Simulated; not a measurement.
# Rb2BN: what a guessed cell relaxes into, part 3 of 4

The task: take a trial cell of Rb2BN to zero force and stress.

DFT PBE, scalar-relativistic, plane waves, PAW. The steps go on from the part before.

### 5 Spin check on a coarse mesh

input.yaml

```yaml
crystal:
  lattice:
    - [2.9960296872, 0.0, 0.0]
    - [-1.4980148436, 2.5946378196, 0.0]
    - [0.0, 0.0, 9.6770260254]
  atoms:
    - { symbol: Rb, position: [0.3333333333, 0.6666666667, 0.9033258598] }
    - { symbol: Rb, position: [0.6666666667, 0.3333333333, 0.4467536796] }
    - { symbol: B, position: [0.6666666667, 0.3333333333, 0.1514770137] }
    - { symbol: "N", position: [0.0, 0.0, 0.1760418269], spin: 1.0 }
basis:
  ecutwfc: 420
kpoints:
  mp_grid: { grid: [6, 6, 2] }
hamiltonian:
  xc: pbe
scf:
  occupations: { method: gaussian, width: 0.1 }
  lower_state_search: "off"
output:
  forces: true
  stress: true
  eigenvalues: true
  populations: true
magnetization:
  spin_polarized: true
```

Command:

```console
$ dft run input.yaml --threads 1 --pin off --max-ram 2560MiB --backend cpu --events-out ev --progress --plain --runs-dir out
```

The log of the run, shortened:

```text
[...]
SCF converged after 26 iterations
Magnetization: -0.1808 μB (12.9096 up, 13.0904 down)
Absolute magnetization: 0.3098 μB (∫|ρ↑−ρ↓|, with the PAW one-centre terms)
Spin contamination: 0.0412 ħ² per cell (⟨S²⟩ above its minimum at these occupations)
[...]
  k-point 0 ↑: bands = ["-20.7982", "-20.1753", "-7.9034", "-4.5829", "-3.9563", "-2.3617", "-2.3617", "-1.7365", "-1.7365", "3.9863", "5.8450", "5.8450", "8.4508", "10.4303", "11.0356", "11.2065", "13.6615", "14.5627"]
[...]
--- Löwdin populations: 4 sites ---
  site symbol       q [e]    m [muB]
     0     Rb      8.3220    -0.0820
     1     Rb      8.3559    -0.0880
     2      B      3.2314     0.0364
     3      N      5.4945     0.0101
  spilling = 0.022931 (of n_electrons = 26.000000)
```

Wall time 20 s (1 thread of Arm Neoverse N1, shared host); peak memory 0.33 GiB.

By site:

```tsv
atom	moment in the atom's sphere (μB)	Löwdin electrons
Rb1	0.00	8.32
Rb2	-0.02	8.36
B3	0.01	3.23
N4	0.01	5.49
```

The Löwdin counts miss 0.60 of the 26 electrons, which the atomic orbitals do not span, so they are no charges.

The same cell is solved with trial moments on N. The largest site moment that stays is 0.02 μB and the cell's total 0.18 μB. The workflow keeps spin only above 0.25 μB on a site, so the next run goes without spin.

(Continued in part 4 of 4.)
